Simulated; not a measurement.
# HoO: a trial structure relaxed, part 2 of 2

Aim: relax a trial structure of HoO and see where it ends.

DFT PBE, scalar-relativistic, plane waves, PAW; 4f electrons in the core of a trivalent norm-conserving potential. The steps go on from the part before.

### 4 Final relaxation

The end of the coarse run is made exact in the group found at a tolerance of 0.06 Å and reduced to its primitive cell.

File input.yaml:

```yaml
crystal:
  lattice:
    - [3.9111310171, 0.0, 0.0]
    - [-1.9555655085, 3.3871388183, 0.0]
    - [0.0, 0.0, 7.2536378167]
  atoms:
    - { symbol: Ho, position: [0.0, 0.0, 0.5] }
    - { symbol: Ho, position: [0.0, 0.0, 0.0] }
    - { symbol: O, position: [0.3333333333, 0.6666666667, 0.5] }
    - { symbol: O, position: [0.6666666667, 0.3333333333, 0.5] }
basis:
  ecutwfc: 690
kpoints:
  mp_grid: { grid: [12, 12, 6] }
hamiltonian:
  xc: pbe
  pseudopotentials:
    kind: paw
    paw: { Ho: "pseudopotentials/pbe/nc/lanthanide_3plus/Ho.nc.paw" }
scf:
  occupations: { method: gaussian, width: 0.1 }
output:
  forces: true
  stress: true
  eigenvalues: true
  write_density: true
  write_potential: true
  elf: true
  volumetric_format: npy
relax:
  adjacent_minimum: "off"
  f_tol: 0.01
  max_steps: 80
  cell: { stress_tol: 0.05 }
```

On the command line:

```bash
$ dft run input.yaml --threads 1 --pin off --max-ram 2560MiB --backend cpu --events-out ev --progress --plain --runs-dir out
```

Standard output:

```text
Warning: RAYON_NUM_THREADS=1 ignored (pool sized by the plan → 1); use --threads N
Ho: read from a norm-conserving record beside PAW files; such a site has no one-centre terms, and under a hybrid no exact exchange with its core (scaled_semilocal), whatever hamiltonian.pseudopotentials.frozen_core_exchange says
Engine: dft, x86_64-unknown-linux-gnu
Pseudopotentials: kind: paw
Pseudopotential: Ho, nc, valence charge 11, recommended cutoff 680.284656 eV (normal), <dir>
Pseudopotential: O, paw, valence charge 6, recommended cutoff 420 eV (normal), O.paw
Functional definition: PBE
  parameter kappa = 0.804
  parameter beta = 0.06672455060314922
  exchange = pbe_x(kappa = kappa, mu = beta*pi^2/3)
  correlation = pbe_c(beta = beta)
Crystal: 4 atoms, lattice volume = 96.093 Å³
Basis set: ecut = 690 eV, 3973 PW (Γ), exchange–correlation on 72×72×128 points (8 copies of the dense FFT grid, shifted against one another)
Bands: 21, of which v1, the nominal top of the filled ones, is band 17 counted from 1 (16 counted from 0)
Symmetry: 24 space group operations
Space group: P6/mmm (ITA 191), of the structure as read, at distance tolerance 4.6e-5 Å
k-points: 76 of 864
Non-local potential: Ho, projectors of the file, l = 0: 2, l = 1: 2, l = 2: 2, l = 3: 1
Non-local potential: O, projectors of the file, l = 0: 2, l = 1: 2, l = 2: 1
PAW form: soft (Blöchl's): semilocal exchange-correlation on the pseudo side does not see the compensation charge
PAW one-centre angular grid: O, 110 points (default); XC on 64 Gauss nodes
Initial density: superposition of atomic densities (chi_scale 0.1, normalization cell, long waves kept (reshape's long-wave potential 0.93 eV rms))
Initial wavefunctions: pseudopotential atomic-orbital guess
Functional: x = pbe(κ = 0.804, μ = 0.2195149727645171), c = pbe(β = 0.06672455060314922)
SCF iter   1: F=—  HF=-3547.833841 eV  |F-HF|=—  |Δ(HF+E_count)|=         —  Δρ=2.78e-1  dr2=2.75e2  ethr=3.10e-3  ⟨swp⟩=6.0  Hψ=7766  notcnv=0
preconditioner: auto → Kerker (q_TF=auto, 2.295 Å⁻¹)  [metal: Δε(μ)=0.022 eV  Ē_g=5.130 eV  σ=0.100 eV  W_gap=0.13  n_scr=22 (ndim 8)  ℏωp=16.1 eV  f_vac=0.000  D(μ)=5.67/eV (n_scr^D=54)]
SCF iter   2: F=—  HF=-3537.444594 eV  |F-HF|=—  |Δ(HF+E_count)|=    1.04e1  Δρ=8.39e-2  dr2=1.30e1  ethr=3.10e-3  ⟨swp⟩=4.1  Hψ=4921  notcnv=0
SCF iter   3: F=—  HF=-3536.405186 eV  |F-HF|=—  |Δ(HF+E_count)|=    1.04e0  Δρ=1.81e-2  dr2=5.02e-1  ethr=3.10e-3  ⟨swp⟩=2.7  Hψ=3291  notcnv=0
SCF iter   4: F=—  HF=-3536.368558 eV  |F-HF|=—  |Δ(HF+E_count)|=   3.66e-2  Δρ=2.15e-2  dr2=1.24e0  ethr=1.48e-3  ⟨swp⟩=3.0  Hψ=2771  notcnv=0  recentre
SCF iter   5: F=—  HF=-3536.363518 eV  |F-HF|=—  |Δ(HF+E_count)|=   5.04e-3  Δρ=2.11e-2  dr2=1.03e0  ethr=1.48e-3  ⟨swp⟩=1.6  Hψ=1929  notcnv=0
SCF iter   6: F=—  HF=-3536.327889 eV  |F-HF|=—  |Δ(HF+E_count)|=   3.56e-2  Δρ=3.53e-3  dr2=8.65e-3  ethr=1.48e-3  ⟨swp⟩=1.1  Hψ=2069  notcnv=0
SCF iter   7: F=—  HF=-3536.327209 eV  |F-HF|=—  |Δ(HF+E_count)|=   6.80e-4  Δρ=1.25e-3  dr2=7.83e-3  ethr=2.54e-5  ⟨swp⟩=2.4  Hψ=2600  notcnv=0
SCF iter   8: F=—  HF=-3536.327097 eV  |F-HF|=—  |Δ(HF+E_count)|=   1.12e-4  Δρ=6.77e-4  dr2=2.63e-3  ethr=2.30e-5  ⟨swp⟩=1.1  Hψ=1603  notcnv=0
SCF iter   9: F=—  HF=-3536.326999 eV  |F-HF|=—  |Δ(HF+E_count)|=   9.81e-5  Δρ=3.27e-4  dr2=5.30e-4  ethr=7.75e-6  ⟨swp⟩=1.3  Hψ=1642  notcnv=0
SCF iter  10: F=—  HF=-3536.326955 eV  |F-HF|=—  |Δ(HF+E_count)|=   4.38e-5  Δρ=3.78e-5  dr2=7.96e-7  ethr=1.56e-6  ⟨swp⟩=2.0  Hψ=2195  notcnv=0
SCF iter  11: F=—  HF=-3536.326997 eV  |F-HF|=—  |Δ(HF+E_count)|=   4.27e-5  Δρ=1.61e-5  dr2=2.23e-7  ethr=2.94e-10  ⟨swp⟩=15.4  Hψ=18007  notcnv=0
SCF iter  12: F=—  HF=-3536.326998 eV  |F-HF|=—  |Δ(HF+E_count)|=   9.48e-9  Δρ=5.46e-6  dr2=1.32e-7  ethr=2.94e-10  ⟨swp⟩=10.7  Hψ=13468  notcnv=0
SCF iter  13: F=-3536.326997 eV  HF=-3536.326997 eV  |F-HF|=1.87e-9  |Δ(HF+E_count)|=   5.90e-9  Δρ=1.43e-6  dr2=4.52e-9  ethr=2.94e-10  ⟨swp⟩=9.1  Hψ=11840  notcnv=0
SCF 1 converged in 13 iterations: F = -3536.326997 eV  dr2 = 4.52e-9
relax step   1: F+E_penalty+E_count = -3536.32699750 eV  Δ(F+E_penalty+E_count) = +0.000e0 eV  max|allowed force component| = 4.626e-18 eV/Å  Δτ_max = 0.0000 Å  P = +0.109 GPa  Ω = 96.093 Å³  (13 SCF iters, dr2 threshold 1.00e-7 eV, accepted)
Crystal: 4 atoms, lattice volume = 96.440 Å³
Basis set: ecut = 690 eV, 3985 PW (Γ), exchange–correlation on 72×72×128 points (8 copies of the dense FFT grid, shifted against one another)
Initial density: handed on by an earlier stage of this run
Initial wavefunctions: those handed on with the density
iter 1 solved again at ethr=1.79e-6 eV; its pass at ethr=3.10e-3 eV (dr2=6.08e-4 eV) is discarded
SCF iter   1: F=—  HF=-3536.327605 eV  |F-HF|=—  |Δ(HF+E_count)|=         —  Δρ=5.38e-4  dr2=6.68e-4  ethr=1.79e-6  ⟨swp⟩=3.0  Hψ=10984  notcnv=0
preconditioner: auto → Kerker (q_TF=auto, 2.293 Å⁻¹)  [metal: Δε(μ)=0.011 eV  Ē_g=2.964 eV  σ=0.100 eV  W_gap=0.06  n_scr=22 (ndim 8)  ℏωp=14.1 eV  f_vac=0.000  D(μ)=8.68/eV (n_scr^D=110)]
SCF iter   2: F=—  HF=-3536.327525 eV  |F-HF|=—  |Δ(HF+E_count)|=   7.97e-5  Δρ=3.16e-4  dr2=1.83e-4  ethr=1.79e-6  ⟨swp⟩=1.0  Hψ=1597  notcnv=0
SCF iter   3: F=—  HF=-3536.327543 eV  |F-HF|=—  |Δ(HF+E_count)|=   1.75e-5  Δρ=1.25e-4  dr2=5.75e-5  ethr=5.38e-7  ⟨swp⟩=2.3  Hψ=2394  notcnv=0
SCF iter   4: F=—  HF=-3536.327542 eV  |F-HF|=—  |Δ(HF+E_count)|=   1.45e-6  Δρ=3.91e-5  dr2=3.48e-6  ethr=1.69e-7  ⟨swp⟩=1.4  Hψ=1671  notcnv=0
SCF iter   5: F=—  HF=-3536.327542 eV  |F-HF|=—  |Δ(HF+E_count)|=   3.14e-7  Δρ=1.95e-5  dr2=8.41e-7  ethr=1.02e-8  ⟨swp⟩=2.3  Hψ=2553  notcnv=0
SCF iter   6: F=-3536.327542 eV  HF=-3536.327542 eV  |F-HF|=1.99e-8  |Δ(HF+E_count)|=   3.72e-8  Δρ=4.54e-6  dr2=3.03e-8  ethr=6.17e-10  ⟨swp⟩=12.1  Hψ=14346  notcnv=0
SCF 2 converged in 6 iterations: F = -3536.327542 eV  dr2 = 3.03e-8
relax step   2: F+E_penalty+E_count = -3536.32754189 eV  Δ(F+E_penalty+E_count) = -5.444e-4 eV  max|allowed force component| = 1.128e-17 eV/Å  Δτ_max = 0.0000 Å  P = +0.044 GPa  Ω = 96.440 Å³  energy of the carried Pulay correction = -1.188e-5 eV  (6 SCF iters, dr2 threshold 2.10e-7 eV, accepted)
Crystal: 4 atoms, lattice volume = 98.015 Å³
Basis set: ecut = 690 eV, 4033 PW (Γ), exchange–correlation on 72×72×128 points (8 copies of the dense FFT grid, shifted against one another)
iter 1 solved again at ethr=4.43e-4 eV; its pass at ethr=3.10e-3 eV (dr2=1.51e-1 eV) is discarded
SCF iter   1: F=—  HF=-3536.338700 eV  |F-HF|=—  |Δ(HF+E_count)|=         —  Δρ=5.66e-3  dr2=1.52e-1  ethr=4.43e-4  ⟨swp⟩=1.2  Hψ=10561  notcnv=0
preconditioner: auto → Kerker (q_TF=auto, 2.287 Å⁻¹)  [metal: Δε(μ)=0.004 eV  Ē_g=2.927 eV  σ=0.100 eV  W_gap=0.02  n_scr=22 (ndim 8)  ℏωp=14.0 eV  f_vac=0.000  D(μ)=9.18/eV (n_scr^D=134)]
SCF iter   2: F=—  HF=-3536.330780 eV  |F-HF|=—  |Δ(HF+E_count)|=   7.92e-3  Δρ=2.89e-3  dr2=1.19e-2  ethr=4.43e-4  ⟨swp⟩=1.4  Hψ=1625  notcnv=0
SCF iter   3: F=—  HF=-3536.329007 eV  |F-HF|=—  |Δ(HF+E_count)|=   1.77e-3  Δρ=1.18e-3  dr2=3.35e-3  ethr=3.51e-5  ⟨swp⟩=2.0  Hψ=2096  notcnv=0
SCF iter   4: F=—  HF=-3536.328562 eV  |F-HF|=—  |Δ(HF+E_count)|=   4.44e-4  Δρ=2.83e-4  dr2=2.42e-4  ethr=9.85e-6  ⟨swp⟩=2.1  Hψ=2209  notcnv=0
SCF iter   5: F=—  HF=-3536.328586 eV  |F-HF|=—  |Δ(HF+E_count)|=   2.37e-5  Δρ=1.04e-4  dr2=2.89e-5  ethr=7.10e-7  ⟨swp⟩=2.2  Hψ=2569  notcnv=0
SCF iter   6: F=—  HF=-3536.328689 eV  |F-HF|=—  |Δ(HF+E_count)|=   1.02e-4  Δρ=2.20e-5  dr2=6.30e-7  ethr=8.51e-8  ⟨swp⟩=1.8  Hψ=2036  notcnv=0
SCF iter   7: F=—  HF=-3536.328689 eV  |F-HF|=—  |Δ(HF+E_count)|=   7.25e-8  Δρ=1.55e-5  dr2=3.30e-7  ethr=4.02e-10  ⟨swp⟩=13.8  Hψ=15619  notcnv=0
SCF iter   8: F=-3536.328689 eV  HF=-3536.328689 eV  |F-HF|=1.93e-8  |Δ(HF+E_count)|=   6.83e-9  Δρ=4.22e-6  dr2=3.23e-8  ethr=4.02e-10  ⟨swp⟩=9.0  Hψ=12891  notcnv=0
SCF 3 converged in 8 iterations: F = -3536.328689 eV  dr2 = 3.23e-8
relax step   3: F+E_penalty+E_count = -3536.32868864 eV  Δ(F+E_penalty+E_count) = -1.147e-3 eV  max|allowed force component| = 6.361e-18 eV/Å  Δτ_max = 0.0000 Å  P = +0.283 GPa  Ω = 98.015 Å³  energy of the carried Pulay correction = -6.030e-5 eV  (8 SCF iters, dr2 threshold 1.37e-7 eV, accepted)
[... 12 lines left out ...]
relax step   4: F+E_penalty+E_count = -3536.32904110 eV  Δ(F+E_penalty+E_count) = -3.525e-4 eV  max|allowed force component| = 5.493e-18 eV/Å  Δτ_max = 0.0000 Å  P = -0.079 GPa  Ω = 98.537 Å³  energy of the carried Pulay correction = -8.020e-5 eV  (7 SCF iters, dr2 threshold 3.96e-7 eV, accepted)
[... 10 lines left out ...]
relax step   5: F+E_penalty+E_count = -3536.32908051 eV  Δ(F+E_penalty+E_count) = -3.941e-5 eV  max|allowed force component| = 1.149e-17 eV/Å  Δτ_max = 0.0000 Å  P = -0.002 GPa  Ω = 98.368 Å³  energy of the carried Pulay correction = -7.413e-5 eV  (6 SCF iters, dr2 threshold 2.74e-8 eV, accepted)
Initial wavefunctions: pseudopotential atomic-orbital guess (no wavefunctions were taken with the density)
iter 1 solved again at ethr=1.47e-7 eV; its pass at ethr=3.10e-3 eV (dr2=5.00e-5 eV) is discarded
SCF iter   1: F=—  HF=-3536.329026 eV  |F-HF|=—  |Δ(HF+E_count)|=         —  Δρ=6.48e-5  dr2=1.13e-7  ethr=1.47e-7  ⟨swp⟩=4.9  Hψ=13521  notcnv=0
preconditioner: auto → Kerker (q_TF=auto, 2.286 Å⁻¹)  [metal: Δε(μ)=0.021 eV  Ē_g=2.949 eV  σ=0.100 eV  W_gap=0.12  n_scr=22 (ndim 8)  ℏωp=14.0 eV  f_vac=0.000  D(μ)=8.88/eV (n_scr^D=110)]
SCF iter   2: F=—  HF=-3536.329202 eV  |F-HF|=—  |Δ(HF+E_count)|=   1.76e-4  Δρ=3.29e-5  dr2=3.32e-8  ethr=3.33e-10  ⟨swp⟩=3.5  Hψ=3747  notcnv=0
SCF iter   3: F=—  HF=-3536.329227 eV  |F-HF|=—  |Δ(HF+E_count)|=   2.48e-5  Δρ=8.85e-6  dr2=6.70e-9  ethr=9.77e-11  ⟨swp⟩=2.4  Hψ=2673  notcnv=0
SCF iter   4: F=—  HF=-3536.329229 eV  |F-HF|=—  |Δ(HF+E_count)|=   1.84e-6  Δρ=6.21e-7  dr2=5.95e-10  ethr=1.97e-11  ⟨swp⟩=1.7  Hψ=1829  notcnv=0
SCF iter   5: F=—  HF=-3536.329229 eV  |F-HF|=—  |Δ(HF+E_count)|=  1.00e-11  Δρ=2.23e-7  dr2=6.18e-11  ethr=1.75e-12  ⟨swp⟩=1.9  Hψ=1904  notcnv=0
SCF iter   6: F=-3536.329229 eV  HF=-3536.329229 eV  |F-HF|=9.09e-13  |Δ(HF+E_count)|=  4.55e-13  Δρ=4.12e-8  dr2=2.13e-12  ethr=1.00e-12  ⟨swp⟩=8.4  Hψ=10007  notcnv=0
SCF 6 converged in 6 iterations: F = -3536.329229 eV  dr2 = 2.13e-12
relax step   6: F+E_penalty+E_count = -3536.32922883 eV  Δ(F+E_penalty+E_count) = -1.483e-4 eV  max|allowed force component| = 1.156e-17 eV/Å  Δτ_max = 0.0000 Å  P = +0.004 GPa  Ω = 98.368 Å³  stress off target by 7.25e-3 GPa  SCF on the basis re-selected at this cell (its energy is not comparable with the rows above)  (6 SCF iters)
basis re-selected at this cell: Δ(F+E_penalty+E_count) = -1.483e-4 eV, ΔP = +0.005 GPa vs the last step (what re-selecting the basis moved, of the pressure what is left beyond the Pulay correction that the steps carried, after the strain that the cell walked since its last selection, with what the two solves' SCF thresholds leave and, on support functions, any second-order correction that the steps lacked; it is no measure of the basis error at this ecutwfc). This SCF's stress stands 7.25e-3 GPa from its target on what of the cell is left free (relax.cell.stress_tol is 5.00e-2 GPa) and its largest allowed force component is 1.16e-17 eV/Å (relax.f_tol is 1.00e-2 eV/Å): within both
SCF converged after 6 iterations
Free energy (F): -3536.329229 eV
Harris-Foulkes:  -3536.329229 eV  (|F-HF|=9.09e-13)
Internal energy: -3536.284849 eV  (E = F + TS)
E sigma→0 (E₀):  -3536.307039 eV
Entropy (-TS):   -0.044380 eV (-11.095 meV/atom)
Fermi energy:    6.541601 eV
--- Per-component energies (eV) ---
  E_band       = -357.536009
  E_kinetic    = 933.588942
  E_local      = -2905.600815  (includes V_loc(G=0)·N_el)
  E_nonlocal   = 126.441640
  E_hartree    = 1075.111282
  E_xc         = -747.695251
  E_vxc        = -591.942474  (∫ρ·V_xc dr)
  E_paw        = -315.204680  (= ΣΔE_a)
  E_vpaw       = -70.246391  (= ΣTr[D̂ρ^β])
  E_aug_tail   = 0.000519  (compensation charges beyond the density's cutoff)
  E_ewald      = -1702.926486
  E_smearing   = -0.044380  (= −TS)
  E_closure    = 0.000000  (closes the sum)
  Σ components = -3536.329229   (vs F -3536.329229, Δ=0.00e0)
--- Forces (eV/Å), atoms counted from 1 ---
  atom   1  Ho     0.00000000     0.00000000     0.00000000
  atom   2  Ho    -0.00000000    -0.00000000     0.00000000
  atom   3  O     -0.00000000     0.00000000    -0.00000000
  atom   4  O      0.00000000    -0.00000000     0.00000000
  max |Σ_I F_I| component: 4.19e-30 eV/Å
--- Stress (GPa, compression-positive) ---
        0.001713      -0.000000       0.000000
       -0.000000       0.001713      -0.000000
        0.000000      -0.000000       0.007247
  P = ⅓ Tr σ = 0.0036 GPa (0.036 kbar)
--- Band table (eV; the first three rows and the last of 76) ---
  k-point 0: bands = ["-44.3418", "-40.7855", "-19.1570", "-18.9210", "-18.9210", "-16.0260", "-15.5029", "-15.5029", "-11.5564", "-8.7369", "1.4578", "1.4578", "2.7581", "3.2656", "6.0254", "6.0273", "6.9733", "6.9733", "7.7807", "7.7807", "8.2178"]
  k-point 1: bands = ["-44.3418", "-40.7855", "-19.1565", "-18.9210", "-18.9210", "-16.0271", "-15.5029", "-15.5029", "-11.5563", "-8.7369", "1.4579", "1.4579", "2.6340", "3.4744", "6.0270", "6.0460", "6.9726", "6.9726", "7.7796", "7.7796", "7.9601"]
  k-point 2: bands = ["-44.3418", "-40.7855", "-19.1554", "-18.9210", "-18.9210", "-16.0293", "-15.5030", "-15.5030", "-11.5561", "-8.7369", "1.4580", "1.4580", "2.4888", "3.8129", "6.0265", "6.0937", "6.9712", "6.9712", "7.4626", "7.7773", "7.7773"]
  k-point 75: bands = ["-44.3338", "-40.7680", "-19.1333", "-19.0306", "-19.0306", "-16.1075", "-16.1075", "-15.9909", "-9.4463", "-9.4463", "1.5657", "4.0143", "4.0143", "4.9794", "4.9794", "6.7172", "6.7172", "7.1328", "7.2413", "7.2836", "7.2836"]
--- Relaxed structure (5 steps of the walk, 5 accepted, 1 SCFs on fresh bases) ---
  F+E_penalty+E_count = -3536.32922883 eV   max|allowed force component| = 1.156e-17 eV/Å   (the final SCF, on the basis selected at the relaxed cell)
  cell:  # Å, volume = 98.3683 Å³
    - [3.903794730827132, -2.8813351874579697e-11, 1.8566655700774507e-18]
    - [-1.9518973653886131, 3.380785408070538, -9.28332785026845e-19]
    - [3.443397711115237e-18, 2.680184027917001e-32, 7.453336010691343]
  atoms:
    - { symbol: Ho, position: [5.7777898331617076e-34, -1.451116701806213e-35, 0.49999999999999994] }
    - { symbol: Ho, position: [4.769290038356999e-34, 7.995949179915708e-36, -1.8546030753437107e-68] }
    - { symbol: O, position: [0.3333333333333333, 0.6666666666666665, 0.49999999999999994] }
    - { symbol: O, position: [0.6666666666666667, 0.33333333333333326, 0.49999999999999994] }
```

Run time: 4.1 min. Hardware: 1 thread of Intel Xeon at 2.50GHz (Skylake/Cascade Lake), shared host; peak memory 0.58 GiB.

Step by step:

| step | E - E(step 1) (eV/cell) | largest force component (eV/Å) | pressure (GPa) | volume (Å³) |
| --- | --- | --- | --- | --- |
| 1 | 0.0000 | 0.0000 | 0.11 | 96.09 |
| 2 | -0.0005 | 0.0000 | 0.04 | 96.44 |
| 3 | -0.0017 | 0.0000 | 0.28 | 98.02 |
| 4 | -0.0020 | 0.0000 | -0.08 | 98.54 |
| 5 | -0.0021 | 0.0000 | 0.00 | 98.37 |
| 6 | -0.0022 | 0.0000 | 0.00 | 98.37 |

Step 1 is the start. Step 6 repeats the geometry before it on a plane-wave basis chosen anew for that cell, so its energy need not be comparable with the rows above.

|  | before | after | change |
| --- | --- | --- | --- |
| a (Å) | 3.911 | 3.904 | -0.2 % |
| b (Å) | 3.911 | 3.904 | -0.2 % |
| c (Å) | 7.254 | 7.453 | +2.8 % |
| volume (Å³/atom) | 24.02 | 24.59 | +2.4 % |
| shortest distance (Å) | 2.258 | 2.254 | -0.2 % |
| space group (0.01 Å) | P6/mmm | P6/mmm | same |

Forces and stress were held to the start's 24 operations: a distortion of lower symmetry was not tested.

Density in a lattice plane of the grid's cell (edges 3.90 and 3.90 Å, at 0.500 of the third edge), which holds Ho and O.

Ten even steps from ' ' (0.24 e/Å³) to '@' (7.41 e/Å³):
```
..::----::                          ..::----::..
--==--::..                          ..::--------
--::..          ..........          ..::----====
....        ..::--====--::..        ....::::::::
          ..::++######++::..            ......  
        ..::++%%@@@@##++::..                    
        ::==##@@@@%%**--..                      
      ..::++##%%%%**--..                        
      ..::==++++==::..              ....        
      ....::::::....          ....::::::....    
          ....              ..::==++++==::..    
                          ..--**%%%%##++::..    
                        ..--**%%@@@@##==::      
                      ..::++##@@@@%%++::..      
    ......            ..::++######++::..        
..::::::::....        ..::--====--::..        ..
--====----::..          ..........          ..::
----------::..                          ..::--==
....::----::..                          ::----::
  ..------..                          ..------..
```
Columns run along the first of these edges and rows up along the second, over one cell in 24 and 20 even steps from the bottom left corner. Atoms in the plane (fractional): Ho at (0.00, 1.00), O at (0.33, 0.67), O at (0.67, 0.33).

ELF in the same plane.

Ten even steps from '0' (0.00) to '9' (0.87):
```
148986111222222112699741
799862135677664213799865
998522478999985324799999
974225899889996323699999
421369987778996312467776
112589864468985211123321
114798743579963101111111
125898766788631123454421
125899888986212468888742
125899999852125899999852
124788886421268988899852
112445432113688766789852
111111110136997534789741
112332111258986446898521
467776421369987778996312
999999632369998899852247
999999742358999987422589
756899731246677653126899
114799621122222211168984
005898411111111111489850
```
Columns run along the first of these edges and rows up along the second, over one cell in 24 and 20 even steps from the bottom left corner. Atoms in the plane (fractional): Ho at (0.00, 1.00), O at (0.33, 0.67), O at (0.67, 0.33).

Both are smooth fields of the valence electrons: close to the nuclei they are not physical.

Outside the cores ELF peaks at 0.84 in the shell around O, 0.6 Å from O; 0.71 between the atoms, 2.2 Å from Ho.

### 5 Outcome

What follows sums up all 2 parts. Changes of volume or cell count from the first structure of part 1.

```
                                                              quantity                                                                       value
                                symmetry at the end (tolerance 0.05 Å)                                                space group P6/mmm (No. 191)
                                                     conventional cell  a = 3.904 Å, b = 3.904 Å, c = 7.453 Å, α = 90.00°, β = 90.00°, γ = 120.00°
                                                                volume                                                               24.59 Å³/atom
energy over the elements (uncorrected; H, N, O, F and Cl as molecules)                                                               -0.90 eV/atom
                                                       gap on the mesh                                                                none (metal)
```

**Reading.** The space group P6/mmm (No. 191) is kept, and the volume per atom grows by 25.5 % from the first guess. It lies below the elements, which doesn't yet make it stable: competing phases were not computed in this session. No finished test with a distortion of lower symmetry is shown, so the end may be a saddle point. The runs treat Ho without spin-orbit coupling. The lanthanide's 4f electrons sit in the core of its potential, so it is trivalent by construction and shows no f bands or moments.

